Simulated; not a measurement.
# Cr3Cl: which structure is lowest

Aim: relax 2 candidate structures of Cr3Cl by the same steps and rank them by energy.

Method: DFT PBE, scalar-relativistic, plane waves, PAW.

## (1) Starting point

Symmetry: Pm-3m, No. 221, cubic system. Conventional cell: a = 3.908 Å, b = 3.908 Å, c = 3.908 Å, α = 90.00°, β = 90.00°, γ = 90.00°. Cr (site symmetry 4/mmm) has 8 Cr at 2.76 Å and 4 Cl at 2.76 Å as nearest neighbours. Around Cl (site symmetry m-3m) lie 12 Cr at 2.76 Å.

As a file:

```xyz
4
Lattice="3.9080 0.0000 0.0000 0.0000 3.9080 0.0000 0.0000 0.0000 3.9080" Properties=species:S:1:pos:R:3 pbc="T T T"
Cr    0.0000    1.9540    1.9540
Cr    1.9540    0.0000    1.9540
Cr    1.9540    1.9540    0.0000
Cl    0.0000    0.0000    0.0000
```

This is candidate A: Cu3Au (L1_2) type (Pm-3m, No. 221).

## (2) A first look at the start (candidate A)

File input.yaml:

```yaml
crystal:
  lattice:
    - [3.9079910414, 0.0, 0.0]
    - [0.0, 3.9079910414, 0.0]
    - [0.0, 0.0, 3.9079910414]
  atoms:
    - { symbol: Cr, position: [0.0, 0.5, 0.5], spin: 3.0 }
    - { symbol: Cr, position: [0.5, 0.0, 0.5], spin: 3.0 }
    - { symbol: Cr, position: [0.5, 0.5, 0.0], spin: 3.0 }
    - { symbol: Cl, position: [0.0, 0.0, 0.0] }
basis:
  ecutwfc: 420
kpoints:
  mp_grid: { grid: [6, 6, 6] }
hamiltonian:
  xc: pbe
scf:
  occupations: { method: gaussian, width: 0.1 }
  lower_state_search: "off"
output:
  forces: true
  stress: true
  eigenvalues: true
  populations: true
magnetization:
  spin_polarized: true
```

Command:

```
dft run input.yaml --threads 1 --pin off --max-ram 2560MiB --backend cpu --events-out ev --progress --plain --runs-dir out
```

Standard output:

```text
Warning: RAYON_NUM_THREADS=1 ignored (pool sized by the plan → 1); use --threads N
Engine: dft, aarch64-unknown-linux-gnu
Pseudopotentials: kind: paw
Pseudopotential: Cr, paw, valence charge 14, recommended cutoff 420 eV (normal), Cr.paw
Pseudopotential: Cl, paw, valence charge 7, recommended cutoff 420 eV (normal), Cl.paw
Functional definition: PBE
  parameter kappa = 0.804
  parameter beta = 0.06672455060314922
  exchange = pbe_x(kappa = kappa, mu = beta*pi^2/3)
  correlation = pbe_c(beta = beta)
Crystal: 4 atoms, lattice volume = 59.684 Å³
Basis set: ecut = 420 eV, 1189 PW (Γ), exchange–correlation on 54×54×54 points (8 copies of the dense FFT grid, shifted against one another)
Bands: 35, of which v1, the nominal top of the filled ones, is band 25 counted from 1 (24 counted from 0)
Symmetry: 48 space group operations
Space group: Pm-3m (ITA 221), of the structure as read, at distance tolerance 3.9e-5 Å
Magnetic group: BNS 221.92 (UNI 1594), of the structure as read, at distance tolerance 3.9e-5 Å
k-points: 20 of 216
Non-local potential: Cr, projectors of the file, l = 0: 3, l = 1: 2, l = 2: 3, l = 3: 1
Non-local potential: Cl, projectors of the file, l = 0: 2, l = 1: 2, l = 2: 2
PAW form: soft (Blöchl's): semilocal exchange-correlation on the pseudo side does not see the compensation charge
PAW one-centre angular grid: Cr, 590 points (default); XC on 64 Gauss nodes
PAW one-centre angular grid: Cl, 110 points (default); XC on 64 Gauss nodes
Initial density: superposition of atomic densities (chi_scale 0.1, normalization cell, long waves kept (reshape's long-wave potential 0.01 eV rms))
Starting moments: Σ|m| = 9 μB on 3 of 4 sites
Initial wavefunctions: pseudopotential atomic-orbital guess
Functional: x = pbe(κ = 0.804, μ = 0.2195149727645171), c = pbe(β = 0.06672455060314922)
SCF iter   1: F=—  HF=-11211.553605 eV  |F-HF|=—  |Δ(HF+E_count)|=         —  Δρ=6.00e-2 (↑5.62e-2 ↓6.00e-2)  dr2=1.72e1  dr2_m=2.04e-1  M=7.677 μB ∫|m|=7.833 μB  β_m=0.30  ethr=3.10e-3  ⟨swp⟩=4.8  Hψ=4486  notcnv=0
preconditioner: auto → Kerker (q_TF=auto, 2.640 Å⁻¹)  [metal: Δε(μ)=0.009 eV  Ē_g=6.026 eV  σ=0.100 eV  W_gap=0.05  n_scr=18 (ndim 8)  ℏωp=24.0 eV  f_vac=0.000  D(μ)=4.65/eV (n_scr^D=56)]
spin=Collinear: Kerker preconditioning applied to the charge; magnetization (m = ρ↑ − ρ↓) channel mixes plain (no charge-response kernel on spin).
SCF iter   2: F=—  HF=-11209.490663 eV  |F-HF|=—  |Δ(HF+E_count)|=    2.06e0  Δρ=4.11e-2 (↑4.10e-2 ↓4.11e-2)  dr2=7.65e0  dr2_m=2.08e-1  M=7.578 μB ∫|m|=7.672 μB  β_m=0.30  ethr=3.10e-3  ⟨swp⟩=2.0  Hψ=2530  notcnv=0  defer=65
Mixer restart at iter 2: flushing history
spin-set hold released at iteration 2 (the charge has settled, or the pull on large starting moments outlasts its swing): the magnetisation degrees of freedom join the quasi-Newton model from the next iteration; the mixer history was flushed
SCF iter   3: F=—  HF=-11208.624977 eV  |F-HF|=—  |Δ(HF+E_count)|=   8.66e-1  Δρ=3.01e-2 (↑3.01e-2 ↓2.96e-2)  dr2=3.84e0  dr2_m=1.39e-1  M=7.484 μB ∫|m|=7.539 μB  β_m=0.65  ethr=3.10e-3  ⟨swp⟩=2.0  Hψ=2154  notcnv=0  defer=62
SCF iter   4: F=—  HF=-11207.762336 eV  |F-HF|=—  |Δ(HF+E_count)|=   8.63e-1  Δρ=9.90e-3 (↑9.90e-3 ↓7.17e-3)  dr2=2.35e-1  dr2_m=8.97e-3  M=7.392 μB ∫|m|=7.409 μB  β_m=0.72  ethr=3.10e-3  ⟨swp⟩=2.2  Hψ=2220  notcnv=0  defer=61
SCF iter   5: F=—  HF=-11207.728663 eV  |F-HF|=—  |Δ(HF+E_count)|=   3.37e-2  Δρ=1.07e-2 (↑1.07e-2 ↓3.66e-3)  dr2=8.24e-2  dr2_m=1.25e-2  M=7.196 μB ∫|m|=7.211 μB  β_m=0.64  ethr=4.80e-4  ⟨swp⟩=2.1  Hψ=2409  notcnv=0  defer=61
SCF iter   6: F=—  HF=-11207.709853 eV  |F-HF|=—  |Δ(HF+E_count)|=   1.88e-2  Δρ=1.81e-3 (↑1.41e-3 ↓1.81e-3)  dr2=2.84e-3  dr2_m=5.97e-4  M=7.197 μB ∫|m|=7.212 μB  β_m=0.79  ethr=1.68e-4  ⟨swp⟩=2.5  Hψ=2265  notcnv=0  defer=61
SCF iter   7: F=—  HF=-11207.710743 eV  |F-HF|=—  |Δ(HF+E_count)|=   8.90e-4  Δρ=1.97e-3 (↑1.97e-3 ↓1.17e-3)  dr2=3.96e-4  dr2_m=1.27e-3  M=7.125 μB ∫|m|=7.139 μB  β_m=0.90  ethr=5.80e-6  ⟨swp⟩=2.0  Hψ=1902  notcnv=0  defer=61
SCF iter   8: F=—  HF=-11207.711704 eV  |F-HF|=—  |Δ(HF+E_count)|=   9.61e-4  Δρ=2.23e-3 (↑2.23e-3 ↓8.67e-4)  dr2=1.31e-3  dr2_m=1.24e-3  M=7.050 μB ∫|m|=7.063 μB  β_m=0.95  ethr=8.08e-7  ⟨swp⟩=2.5  Hψ=2115  notcnv=0  defer=61
SCF iter   9: F=—  HF=-11207.712372 eV  |F-HF|=—  |Δ(HF+E_count)|=   6.67e-4  Δρ=1.22e-3 (↑1.22e-3 ↓7.84e-4)  dr2=2.20e-4  dr2_m=4.97e-4  M=6.917 μB ∫|m|=6.930 μB  β_m=0.80  ethr=8.08e-7  ⟨swp⟩=2.0  Hψ=2344  notcnv=0  defer=61
[... 18 lines left out ...]
SCF iter  28: F=—  HF=-11207.713420 eV  |F-HF|=—  |Δ(HF+E_count)|=   2.29e-3  Δρ=4.54e-4 (↑3.08e-4 ↓4.54e-4)  dr2=4.81e-5  dr2_m=6.46e-5  M=6.595 μB ∫|m|=6.609 μB  β_m=0.64  ethr=2.05e-8  ⟨swp⟩=3.7  Hψ=3310  notcnv=0  defer=61
SCF iter  29: F=—  HF=-11207.713305 eV  |F-HF|=—  |Δ(HF+E_count)|=   1.15e-4  Δρ=4.92e-4 (↑3.22e-4 ↓4.92e-4)  dr2=4.79e-5  dr2_m=7.72e-5  M=6.639 μB ∫|m|=6.653 μB  β_m=0.14  ethr=2.05e-8  ⟨swp⟩=2.0  Hψ=2419  notcnv=0  defer=61
SCF iter  30: F=—  HF=-11207.712230 eV  |F-HF|=—  |Δ(HF+E_count)|=   1.08e-3  Δρ=8.69e-4 (↑5.75e-4 ↓8.69e-4)  dr2=1.32e-4  dr2_m=2.48e-4  M=6.939 μB ∫|m|=6.953 μB  β_m=0.46  ethr=2.05e-8  ⟨swp⟩=3.0  Hψ=2794  notcnv=0  defer=61  recentre
SCF iter  31: F=—  HF=-11207.712745 eV  |F-HF|=—  |Δ(HF+E_count)|=   5.15e-4  Δρ=6.55e-4 (↑4.10e-4 ↓6.55e-4)  dr2=8.85e-5  dr2_m=1.33e-4  M=6.819 μB ∫|m|=6.833 μB  β_m=0.73  ethr=2.05e-8  ⟨swp⟩=2.8  Hψ=2517  notcnv=0  defer=61
SCF iter  32: F=—  HF=-11207.712671 eV  |F-HF|=—  |Δ(HF+E_count)|=   7.33e-5  Δρ=6.83e-4 (↑4.23e-4 ↓6.83e-4)  dr2=9.92e-5  dr2_m=1.42e-4  M=6.839 μB ∫|m|=6.853 μB  β_m=0.16  ethr=2.05e-8  ⟨swp⟩=2.5  Hψ=2038  notcnv=0  defer=61
SCF iter  33: F=—  HF=-11207.713097 eV  |F-HF|=—  |Δ(HF+E_count)|=   4.26e-4  Δρ=5.55e-4 (↑3.93e-4 ↓5.55e-4)  dr2=4.70e-5  dr2_m=1.09e-4  M=6.712 μB ∫|m|=6.726 μB  ethr=2.05e-8  ⟨swp⟩=5.2  Hψ=5768  notcnv=0
Mixer restart at iter 33: flushing history
iteration 33: the SCF's residuals had fallen too slowly under its mixing. It goes on by minimising its free energy, and can end on another state than longer mixing would; under `scf.algorithm: density_mixing` no SCF does so, but by `scf.convergence.dm_fallback`
SCF iter  34: F=—  HF=-11207.713736 eV  |F-HF|=—  |Δ(HF+E_count)|=   6.39e-4  Δρ=5.57e-4 (↑1.87e-4 ↓5.57e-4)  dr2=1.84e-4  dr2_m=3.26e-5  M=6.499 μB ∫|m|=6.514 μB  ethr=2.05e-8  ⟨swp⟩=3.1  Hψ=6992  notcnv=0
SCF iter  35: F=—  HF=-11207.724740 eV  |F-HF|=—  |Δ(HF+E_count)|=   1.10e-2  Δρ=7.85e-4 (↑7.85e-4 ↓2.57e-4)  dr2=4.04e-4  dr2_m=5.92e-5  M=4.738 μB ∫|m|=4.757 μB  ethr=2.05e-8  ⟨swp⟩=4.4  Hψ=6399  notcnv=0
SCF iter  36: F=—  HF=-11207.724700 eV  |F-HF|=—  |Δ(HF+E_count)|=   3.97e-5  Δρ=5.35e-5 (↑4.72e-5 ↓5.35e-5)  dr2=2.68e-7  dr2_m=1.26e-6  M=4.735 μB ∫|m|=4.754 μB  ethr=2.05e-8  ⟨swp⟩=2.9  Hψ=5092  notcnv=0
Error: SIGTERM received: cancelled by the caller after 36 completed SCF iterations
```

It took 37 s on 1 thread of Arm Neoverse V2, shared host.

It was stopped at the time limit.

## (3) Candidate B: TiAl3 (D0_22) type (I4/mmm, No. 139)

Symmetry: I4/mmm, No. 139, tetragonal system. The conventional cell has a = 3.801 Å, b = 3.801 Å, c = 8.490 Å, α = 90.00°, β = 90.00°, γ = 90.00°. Cr (site symmetry 4/mmm) is surrounded by 4 Cl at 2.69 Å and 8 Cr at 2.85 Å. Cr (site symmetry -4m2) is surrounded by 8 Cr at 2.69 to 2.85 Å and 4 Cl at 2.85 Å. Cl (site symmetry 4/mmm) has 12 Cr at 2.69 to 2.85 Å as nearest neighbours.

```cif
data_structure
_symmetry_space_group_name_H-M 'P 1'
_symmetry_Int_Tables_number 1
_cell_length_a 5.0244
_cell_length_b 5.0244
_cell_length_c 5.0244
_cell_angle_alpha 135.550
_cell_angle_beta 135.550
_cell_angle_gamma 64.676
_cell_volume 61.33
loop_
_atom_site_label
_atom_site_type_symbol
_atom_site_fract_x
_atom_site_fract_y
_atom_site_fract_z
_atom_site_occupancy
Cr1 Cr 0.50000 0.50000 0.00000 1
Cr2 Cr 0.25000 0.75000 0.50000 1
Cr3 Cr 0.75000 0.25000 0.50000 1
Cl1 Cl 0.00000 0.00000 0.00000 1
```

(Continued in part 2 of 4.)
